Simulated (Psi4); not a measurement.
# InNH3Cl (SMILES [NH2][InH][Cl]): PBE/def2-SVPD (core potential)

Aim: the vertical ionisation energy of InNH3Cl at PBE/def2-SVPD (core potential), from 2 runs. 

The results are computed with Psi4 1.11.

2 further runs of the same task are left out: 2 set aside as unsound or not needed.

## Step 1: The system as given

The species is InNH3Cl (6 atoms), meant as a singlet with charge 0. SMILES: `[NH2][InH][Cl]`. The shape is that of a PBE0-D4/def2-TZVP optimisation.

Bond lengths: N1–In2 1.995 Å, In2–Cl3 2.339 Å, N1–H4 1.007 Å, N1–H5 1.008 Å, In2–H6 1.693 Å. Angles: N1–In2–Cl3 109.2°, N1–In2–H6 131.5°, Cl3–In2–H6 119.1°, In2–N1–H4 121.6°, In2–N1–H5 118.5°, H4–N1–H5 111.0°.

## Step 2: The energy at PBE/def2-SVPD (core potential)

clh3inn.json reads:

```json
{
 "schema_name": "qcschema_input",
 "schema_version": 1,
 "molecule": {
  "schema_name": "qcschema_molecule",
  "schema_version": 2,
  "symbols": ["N", "In", "Cl", "H", "H", "H"],
  "geometry": [-1.92903243, 0.35545748, -0.95261094, 1.49685206, 0.2808133, 0.6196412, 1.87234064, -3.34670497, 3.11653632, -2.30433204, 1.43883747, -2.47213972, -2.94457125, -1.25572301, -0.99550772, 3.8881115, 2.40637725, 0.59677551],
  "molecular_charge": 0,
  "molecular_multiplicity": 1,
  "fix_symmetry": "c1"
 },
 "driver": "energy",
 "model": {
  "method": "pbe",
  "basis": "def2-SVPD"
 },
 "keywords": {
  "puream": true,
  "e_convergence": 1e-09,
  "d_convergence": 1e-08,
  "scf_type": "pk",
  "dft_radial_points": 99,
  "dft_spherical_points": 590,
  "scf_properties": ["QUADRUPOLE", "MAYER_INDICES", "LOWDIN_CHARGES"]
 }
}
```

Command:

```sh
$ psi4 --qcschema clh3inn.json -n 1 --memory 2200MB
```

stdout:

```text
[...]
    !!!  WARNING: ECP capability is in beta. Please check occupations closely.  !!!
[...]
  Running in c1 symmetry.
[...]
  Nuclear repulsion =  168.696243483527411
[...]
  Multiplicity = 1
[...]
  Nalpha       = 24
  Nbeta        = 24
[...]
    Number of basis functions: 103
[...]
   @RKS iter   1:  -705.94773888323039   -4.45787e-01   1.03173e-02 ADIIS/DIIS
[...]
   @RKS iter  13:  -706.50065229327038   -6.70752e-12   5.03510e-09 DIIS
[...]
    Orbital Energies [Eh]
    ---------------------
    Doubly Occupied:
       1A   -100.622322     2A    -13.995621     3A     -9.154823
       4A     -6.982626     5A     -6.976977     6A     -6.976076
       7A     -4.505606     8A     -2.951859     9A     -2.945583
      10A     -2.941951    11A     -0.773532    12A     -0.743809
      13A     -0.716225    14A     -0.713537    15A     -0.710682
      16A     -0.698774    17A     -0.679687    18A     -0.438904
      19A     -0.411389    20A     -0.322318    21A     -0.299422
      22A     -0.273390    23A     -0.261778    24A     -0.230674
[...]
  @RKS Final Energy:  -706.50065229327038
   => Energetics <=
    Nuclear Repulsion Energy =            168.6962434835274109
    One-Electron Energy =               -1382.5705290979371966
    Two-Electron Energy =                 560.0892265508541641
    DFT Exchange-Correlation Energy =     -52.7155932297148979
    Empirical Dispersion Energy =           0.0000000000000000
    VV10 Nonlocal Energy =                  0.0000000000000000
    Total Energy =                       -706.5006522932703774
[...]
 Multipole Moments:
 ------------------------------------------------------------------------------------
     Multipole            Electronic (a.u.)      Nuclear  (a.u.)        Total (a.u.)
 ------------------------------------------------------------------------------------
 L = 1.  Multiply by 2.5417464519 to convert [e a0] to [Debye]
 Dipole X            :         11.5584220          -11.7325688           -0.1741468
 Dipole Y            :         24.5266097          -23.7233162            0.8032935
 Dipole Z            :        -10.2105020            9.3032014           -0.9073006
 Magnitude           :                                                    1.2242557
 L = 2.  Multiply by 1.3450342976 to convert [e a0^2] to [Debye ang]
 Quadrupole XX       :       -148.0602659          115.8592347          -32.2010312
 Quadrupole XY       :         41.4667357          -40.6592114            0.8075243
[...]
```

The result, in JSON:

```text
{
 "driver": "energy",
 "model": {
  "method": "pbe",
  "basis": "def2-SVPD"
 },
 "success": true,
 "return_result": -706.5006522932704,
 "properties": {
  "calcinfo_nbasis": 103,
  "calcinfo_nmo": 103,
  "calcinfo_nalpha": 24,
  "calcinfo_nbeta": 24,
  "calcinfo_natom": 6,
  "nuclear_repulsion_energy": 168.6962434835274,
  "return_energy": -706.5006522932704,
  "scf_one_electron_energy": -1382.5705290979372,
  "scf_two_electron_energy": 560.0892265508542,
  "scf_xc_energy": -52.7155932297149,
  "scf_dipole_moment": [-0.1741468199957268, 0.8032935440693763, -0.9073005669603535],
  "scf_total_energy": -706.5006522932704,
  "scf_iterations": 13
 }
}
```

Wall time 13 s (1 thread of Intel Xeon 6975P-C (Granite Rapids), shared host); peak memory 0.86 GiB.

## Step 3: The doublet cation

clh3inn.xyz reads:

```xyz
6
ClH3InN
N     -1.020800     0.188100    -0.504100
In     0.792100     0.148600     0.327900
Cl     0.990800    -1.771000     1.649200
H     -1.219400     0.761400    -1.308200
H     -1.558200    -0.664500    -0.526800
H      2.057500     1.273400     0.315800
```

calc.py reads:

```python
import psi4

psi4.set_memory('2200 MB')
psi4.set_num_threads(1)
psi4.set_output_file('run.log', False)

with open('clh3inn.xyz') as f:
    atoms = ''.join(f.readlines()[2:])
molecule = psi4.geometry('1 2\n' + atoms + 'symmetry c1\nno_reorient\nno_com')

options = {'basis': 'def2-SVPD', 'reference': 'uks', 'puream': True, 'e_convergence': 1e-09, 'd_convergence': 1e-08, 'scf_type': 'pk', 'dft_radial_points': 99, 'dft_spherical_points': 590, 'maxiter': 100}
psi4.set_options(options)

energy_value, wavefunction = psi4.energy('pbe', molecule=molecule, return_wfn=True)
psi4.oeprop(wavefunction, 'MULLIKEN_CHARGES', 'LOWDIN_CHARGES', 'DIPOLE', title='PBE')
print(f'pbe energy: {energy_value:.10f} Eh')
for k, v in sorted(psi4.core.scalar_variables().items()):
    print(f'{k:45s} {v:18.10f}')
```

Command:

```sh
$ python calc.py
```

run.log:

```text
[...]
    !!!  WARNING: ECP capability is in beta. Please check occupations closely.  !!!
[...]
  Running in c1 symmetry.
[...]
  Nuclear repulsion =  168.696243349093237
[...]
  Multiplicity = 2
[...]
  Nalpha       = 24
  Nbeta        = 23
[...]
    Number of basis functions: 103
[...]
   @UKS iter   1:  -705.53061879060499   -6.10874e-02   1.02738e-02 ADIIS/DIIS
[...]
   @UKS iter  27:  -706.15187037109024   -7.61702e-12   5.37169e-09 DIIS
[...]
   @S^2 Observed:                7.551822741E-01
[...]
    Orbital Energies [Eh]
    ---------------------
    Alpha Occupied:
       1A   -100.854824     2A    -14.289016     3A     -9.386198
       4A     -7.213200     5A     -7.212348     6A     -7.205640
       7A     -4.727201     8A     -3.173258     9A     -3.166785
      10A     -3.164212    11A     -1.048504    12A     -0.967221
      13A     -0.937640    14A     -0.934530    15A     -0.932177
      16A     -0.929642    17A     -0.904728    18A     -0.702604
      19A     -0.648619    20A     -0.552603    21A     -0.533649
      22A     -0.508666    23A     -0.493436    24A     -0.477420
    Alpha Virtual:
      25A     -0.279760    26A     -0.266442    27A     -0.202299
[...]
  @UKS Final Energy:  -706.15187037109024
   => Energetics <=
    Nuclear Repulsion Energy =            168.6962433490932369
    One-Electron Energy =               -1371.4430464788561039
    Two-Electron Energy =                 549.0233088246143325
    DFT Exchange-Correlation Energy =     -52.4283760659417197
    Empirical Dispersion Energy =           0.0000000000000000
    VV10 Nonlocal Energy =                  0.0000000000000000
    Total Energy =                       -706.1518703710902400
[...]
 Multipole Moments:
 ------------------------------------------------------------------------------------
     Multipole            Electronic (a.u.)      Nuclear  (a.u.)        Total (a.u.)
 ------------------------------------------------------------------------------------
 L = 1.  Multiply by 2.5417464519 to convert [e a0] to [Debye]
 Dipole X            :        -48.3637978           48.3996655            0.0358677
 Dipole Y            :         46.1108239          -45.9192110            0.1916129
 Dipole Z            :        -56.7718477           56.4544342           -0.3174136
 Magnitude           :                                                    0.3724961
[...]
  Mulliken Charges: (a.u.)
   Center  Symbol    Alpha    Beta     Spin     Total
       1     N     3.65748  2.93862  0.71887  0.40390
       2    IN    10.10998 10.14370 -0.03371  0.74632
       3    CL     8.80665  8.48087  0.32579 -0.28752
       4     H     0.50172  0.51889 -0.01717 -0.02061
       5     H     0.49189  0.51512 -0.02323 -0.00701
       6     H     0.43227  0.40281  0.02946  0.16492
   Total alpha = 24.00000, Total beta = 23.00000, Total charge =  1.00000
  Lowdin Charges: (a.u.)
   Center  Symbol    Alpha    Beta     Spin     Total
[...]
```

On the terminal:

```text
pbe energy: -706.1518703711 Eh
CURRENT ENERGY                                   -706.1518703711
CURRENT REFERENCE ENERGY                         -706.1518703711
DD SOLVATION ENERGY                                 0.0000000000
DFT FUNCTIONAL TOTAL ENERGY                      -706.1518703711
DFT TOTAL ENERGY                                 -706.1518703711
DFT VV10 ENERGY                                     0.0000000000
DFT XC ENERGY                                     -52.4283760659
GRID ELECTRONS ALPHA                               24.0000005843
GRID ELECTRONS BETA                                23.0000004897
GRID ELECTRONS TOTAL                               47.0000010740
NUCLEAR REPULSION ENERGY                          168.6962433491
ONE-ELECTRON ENERGY                             -1371.4430464789
PCM POLARIZATION ENERGY                             0.0000000000
PE ENERGY                                           0.0000000000
SCF ITERATION ENERGY                             -706.1518703711
SCF ITERATIONS                                     27.0000000000
SCF TOTAL ENERGY                                 -706.1518703711
TWO-ELECTRON ENERGY                               549.0233088246
XC GRID RADIAL POINTS                              99.0000000000
XC GRID SPHERICAL POINTS                          590.0000000000
XC GRID TOTAL POINTS                           336767.0000000000
```

Run time: 33 s. Hardware: 1 thread of Intel Xeon 6975P-C (Granite Rapids), shared host; peak memory 0.86 GiB.

## Step 4: Results

At PBE/def2-SVPD (core potential):

```
                                          quantity          value
                     singlet InNH3Cl: total energy  -706.50065 Eh
                    singlet InNH3Cl: dipole moment         3.11 D
                      singlet InNH3Cl: HOMO energy       -6.28 eV
                      singlet InNH3Cl: LUMO energy       -2.04 eV
                    singlet InNH3Cl: HOMO–LUMO gap        4.24 eV
                      doublet cation: total energy  -706.15187 Eh
doublet cation: HOMO energy (highest over α and β)      -12.81 eV
 doublet cation: LUMO energy (lowest over α and β)      -12.59 eV
                              doublet cation: ⟨S²⟩          0.755
vertical ionisation energy (to the doublet cation)       9.491 eV
```

The vertical ionisation energy comes to 9.49 eV (916 kJ/mol). The negative HOMO energy of the first species, 6.28 eV, lies 3.21 eV below that difference. Mulliken charges (doublet cation) run from -0.29 on Cl3 to +0.75 on In2; in a basis this large or diffuse they mean little.
